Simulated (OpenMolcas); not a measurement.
# Hf³⁺ among point charges: CASSCF and CASPT2 levels and susceptibility

Aim: the splitting of the states of Hf³⁺ in the field of 6 point charges, its lowest levels with spin-orbit coupling and its magnetic susceptibility.

Method: state-averaged CASSCF and CASPT2, spin-orbit coupling by RASSI with atomic mean-field integrals. Code: OpenMolcas 26.06.

**1. Starting point**

- Species: Hf³⁺ (hafnium, Z = 72, 69 electrons)
- Basis: ANO-RCC-VDZP [7s6p4d2f1g], 68 functions
- Scalar Hamiltonian: DKH2, point nucleus
- Inactive shells: 1s 2s 2p 3s 3p 3d 4s 4p 4d 4f 5s 5p
- Active space: 1 electron in 5 orbitals (5d)
- Some configurations of this space: 5d
- Orbitals: optimised for each spin and parity, averaged over all roots

Outer shells as boxes (Hund's rule):

5d
```
5d [↑ ][  ][  ][  ][  ]
```

The ion sits among 6 point charges of -1.5 e arranged as an octahedron (Oh), 1.91 Å from the ion.

The work runs as a chain of OpenMolcas steps in one folder; each step below is one input file. Labels, J, g values, rates, χT and fits are worked out afterwards by a script from the matrices that RASSI stores. The input lists half of the charges; inversion (Group=XYZ) makes the rest.

**2. One- and two-electron integrals**

Input file a.inp:

```
&GATEWAY
Coord
1

Hf 0.0 0.0 0.0
Basis=ANO-RCC-VDZP
Group=XYZ
NoMove
AngMom=0.0 0.0 0.0
AMFI
XField
3 Angstrom 0
1.910000 0.000000 0.000000 -1.500000
0.000000 1.910000 0.000000 -1.500000
0.000000 0.000000 1.910000 -1.500000
&SEWARD
```

On the command line:

```bash
OMP_NUM_THREADS=1 MOLCAS_MEM=1689 MOLCAS_PROJECT=a pymolcas a.inp > a.log
```

Output:

```text
Basis set label: HF.ANO-RCC...7S6P4D2F1G.

      Electronic valence basis set:
      ------------------
      Associated Effective Charge  72.000000 au
      Associated Actual Charge     72.000000 au
      Nuclear Model: Point charge

      Shell  nPrim  nBasis  Cartesian Spherical Contaminant
         s      24       7        X
         p      21       6        X
         d      15       4                 X
         f      11       2                 X
         g       4       1                 X
                  Relativistic Douglas-Kroll-Hess integrals:
                    - DKH order of Hamiltonian: 2
                    - DKH order of Properties : 0
                  Atomic mean-field integrals
```

**3. CASSCF: doublets of even parity, 5 roots**

Input file a.inp:

```
&RASSCF
FileOrb=start.orb
Symmetry=1
Spin=2
nActEl=1 0 0
Inactive=15 19
Ras2=5 0
CIRoot=5 5 1
SDav=5
CIMx=300
Iter=120 100
PrWF=0.3
OrbListing=Nothing
MaxOrb=0
>>> COPY $Project.JobIph JOB001
```

On the command line:

```bash
OMP_NUM_THREADS=1 MOLCAS_MEM=1689 MOLCAS_PROJECT=a pymolcas a.inp > a.log
```

start.orb holds the contracted functions of the basis, ordered by shell, or the orbitals of the step before.

Output, shortened:

```text
[...]
      Number of active orbitals                  5
[...]
      Spin quantum number                      0.5
[...]
      Active orbitals                            5   0
[...]
      Number of CSFs                             5
      Number of root(s) required                 5
[...]
      Convergence after 12 iterations
[...]
      Natural orbitals and occupation numbers for root  1
      sym 1:  -0.000000   1.000000   0.000000   0.000000   0.000000
      Natural orbitals and occupation numbers for root  2
      sym 1:   0.000000   0.000000   0.000000   1.000000   0.000000
      Natural orbitals and occupation numbers for root  3
      sym 1:   1.000000  -0.000000   0.000000   0.000000   0.000000
::    RASSCF root number  1 Total energy: -15070.08667138
::    RASSCF root number  2 Total energy: -15070.08667138
::    RASSCF root number  3 Total energy: -15070.08667138
::    RASSCF root number  4 Total energy: -15069.94470206
::    RASSCF root number  5 Total energy: -15069.94470206
```

**4. State interaction with spin-orbit coupling**

Input file a.inp:

```
&RASSI
NrOfJobIphs=1 5
1 2 3 4 5
IphNames
JOB001
EJob
SpinOrbit
DIPRint=1.0
SOCoupling=1000.0
Subsets=2
Property=9
'ANGMOM' 1 'ANGMOM' 2 'ANGMOM' 3 'MLTPL  1' 1 'MLTPL  1' 2 'MLTPL  1' 3
'AMFI' 1 'AMFI' 2 'AMFI' 3
SOProperty=3
'ANGMOM' 1 'ANGMOM' 2 'ANGMOM' 3
```

Output, shortened:

```text
SPIN-FREE ENERGIES:
  (Shifted by EMIN (a.u.) =     -15070.0866713770)
 SF State       Relative EMIN(au)   Rel lowest level(eV)    D:o, cm**(-1)      L_eff
     1             0.0000000000        0.0000000000              0.0000         2.0
     2             0.0000000000        0.0000000000              0.0000         2.0
     3             0.0000000000        0.0000000000              0.0000         2.0
     4             0.1419693213        3.8631820359          31158.6644         2.0
     5             0.1419693213        3.8631820359          31158.6644         2.0
     Dipole printing threshold changed to   1.00000000E+00
Eigenvalues of complex Hamiltonian:
   -----------------------------------
  (Shifted by EMIN (a.u.) =     -15070.0866713770)
 SO State       Relative EMIN(au)   Rel lowest level(eV)    D:o, cm**(-1)     J-value
     1            -0.0034030614        0.0000000000              0.0000         1.0
     2            -0.0034030614        0.0000000000              0.0000         1.0
     3            -0.0034030614        0.0000000000              0.0000         1.8
     4            -0.0034030614        0.0000000000              0.0000         1.8
     5             0.0056415278        0.2461158089           1985.0579         1.9
     6             0.0056415278        0.2461158089           1985.0579         1.9
     7             0.1425516187        3.9716291744          32033.3496         1.3
     8             0.1425516187        3.9716291744          32033.3496         1.3
     9             0.1425516187        3.9716291744          32033.3496         2.0
    10             0.1425516187        3.9716291744          32033.3496         2.0
Weights of the five most important spin-orbit-free states for each spin-orbit state.
[...]
```

These steps: 2.3 s of run time, 1 thread, shared host.

Spin-free states, with their symmetry labels:

```
state  degeneracy  E (cm-1)  free-ion L (%)
  2T2           3         0         D (100)
   2E           2     31159         D (100)
```

With spin-orbit coupling:

| E (cm-1) | Degeneracy | Label | 2S+1 | g |
| --- | --- | --- | --- | --- |
| 0.0 | 4 | Γ8 | 2 |  |
| 1985 | 2 | Γ7 | 2 | 2.00 2.00 2.00 |
| 32033 | 4 | Γ8 | 2 |  |

Principal g values are given for doublets only; a zero marks a field direction without first-order Zeeman splitting.

Powder χT (cm³ K/mol): 0.01 at 2 K, 0.01 at 5 K, 0.01 at 10 K, 0.01 at 20 K, 0.02 at 50 K, 0.03 at 100 K, 0.05 at 150 K, 0.06 at 200 K, 0.07 at 250 K, 0.08 at 300 K.

A ligand-field fit to the states below 45000 cm-1 gives 10Dq = 31159 cm-1, the gap between the two states.

Orbitals of the lowest block (energies include the constant potential of the surroundings):

```
shell     space  energy (hartree)  mean occupation  ⟨r²⟩ (bohr²)
   1s  inactive        -2408.1789            2.000      0.000463
   2s  inactive         -415.9267            2.000       0.00755
   2p  inactive         -366.2796            6.000       0.00621
   3s  inactive          -95.8499            2.000        0.0495
   3p  inactive          -80.6430            6.000        0.0500
   3d  inactive          -61.9756           10.000        0.0419
   4s  inactive          -19.2817            2.000         0.248
   4p  inactive          -14.1737            6.000         0.281
   4d  inactive           -7.3190           10.000         0.334
   4f  inactive            0.2909           14.000         0.553
   5s  inactive           -1.4936            2.000          1.49
   5p  inactive           -0.1412            6.000          2.00
   5d      RAS2                              1.000          6.66
```

**5. CASPT2: IPEA 0.25, imaginary shift 0.1 (closed shells correlated: 4f 5s 5p)**

Input file a.inp:

```
>>> COPY JOB001 $Project.JobIph
&CASPT2
Multistate=5 1 2 3 4 5
NoMult
Frozen=14 9
IPEA=0.25
Imaginary=0.1
MaxIter=60
WThr=0.0 0.3 0.05
PrWF=0.5
NoMix
```

Output:

```text
Orbital specifications:
      -----------------------

      Symmetry species                           1   2
                                                ag  au
      Frozen orbitals                           14   9
      Inactive orbitals                          1  10
      Active orbitals                            5   0
      Secondary orbitals                        16  13
      Deleted orbitals                           0   0
      Number of basis functions                 36  32
Type of calculation                        SS-CASPT2
      Fock operator                              state-specific
      IPEA shift                                 0.25
      Real shift                                 0.00
      Imaginary shift                            0.10
      The input orbitals will be transformed to quasi-canonical
Reference energy:      -15070.0866713770
      E2 (Non-variational):      -0.9056126299
      Shift correction:          -0.0001617167
      E2 (Variational):          -0.9057743466
      Total energy:          -15070.9924457236
      Residual norm:              0.0000002090
      Reference weight:           0.90448
      Contributions to the CASPT2 correlation energy
      Active & Virtual Only:          0.0000000086
      One Inactive Excited:          -0.0299436816
      Two Inactive Excited:          -0.8756689569
Reference energy:      -15070.0866713769
      E2 (Non-variational):      -0.9058696263
      Shift correction:          -0.0001622771
      E2 (Variational):          -0.9060319034
      Total energy:          -15070.9927032804
      Residual norm:              0.0000002105
      Reference weight:           0.90438
      Contributions to the CASPT2 correlation energy
      Active & Virtual Only:          0.0000000090
      One Inactive Excited:          -0.0302024085
      Two Inactive Excited:          -0.8756672268
::    CASPT2 Root  1     Total energy: -15070.99244572
::    CASPT2 Root  2     Total energy: -15070.99270328
::    CASPT2 Root  3     Total energy: -15070.99270505
::    CASPT2 Root  4     Total energy: -15070.85417878
::    CASPT2 Root  5     Total energy: -15070.85419037
```

Time for this run: 1 s (1 thread, shared host).

SS-CASPT2: lowest energy less the reference's lowest, -0.9059 hartree; reference weights 0.904.

Spin-free states, with their symmetry labels:

```
state  degeneracy  E (cm-1)  free-ion L (%)
  2T2           3         0         D (100)
   2E           2     30383         D (100)
```

With spin-orbit coupling:

```
E (cm-1)  Degeneracy  Label  2S+1               g
       0           4     Γ8     2                
    1990           2     Γ7     2  2.00 2.00 2.00
   31260           4     Γ8     2
```

Powder χT (cm³ K/mol): 0.01 at 2 K, 0.01 at 5 K, 0.01 at 10 K, 0.01 at 20 K, 0.02 at 50 K, 0.03 at 100 K, 0.05 at 150 K, 0.06 at 200 K, 0.07 at 250 K, 0.08 at 300 K.

A ligand-field fit to the states below 45000 cm-1 gives 10Dq = 30383 cm-1, the gap between the two states.

**6. The methods side by side**

A. CASSCF
B. SS-CASPT2, IPEA 0.25, imaginary shift 0.1 (closed shells correlated: 4f 5s 5p)

```
method  ground state  first state of that spin (cm-1)  first gap with spin-orbit (cm-1)  χT at 300 K
     A           2T2                         2E 31160                            1985.1         0.08
     B           2T2                         2E 30380                            1988.2         0.08
```

**7. Outcome**

```
                                            quantity                                                                           value
                                              method  SS-CASPT2, IPEA 0.25, imaginary shift 0.1 (closed shells correlated: 4f 5s 5p)
                              spin-free ground state                                                 2T2, 3-fold in its orbital part
first state of the same spin within the active space                                                                2E at 30400 cm⁻¹
                                        lowest level                                                                       4-fold Γ8
                                          next level                                                                     1988.2 cm⁻¹
                                         χT at 300 K                                                                  0.08 cm³ K/mol
                           effective moment at 300 K                                                                         0.82 μB
```

Cost by method:

```
                                                 method  time of its own steps  time with the reference
                                              A. CASSCF                  2.3 s                    2.3 s
B. SS-CASPT2, IPEA 0.25, imaginary shift 0.1, +4f 5s 5p                    1 s                    3.4 s
```

Times are of one thread on a shared host.

**Reading.** The spin-free ground state (2T2) comes to 100 % from free-ion D terms and keeps the highest spin of the shell. χT at 300 K is 0.08, against 0.38 cm³ K/mol for the spin alone, so orbital moment lowers it. A ligand-field fit to the states below 45000 cm-1 gives 10Dq = 30383 cm-1, the gap between the two states. CASPT2 does not keep the components of a term degenerate, and the means are used. The field of point charges can differ much from that of real complexes. Point charges carry no covalency, so the field is a model and not that of real ligands.

Time and hardware: of two timed runs behind this, the shorter took 1 s of wall time and the longer 2.3 s, on one thread (processor not recorded).
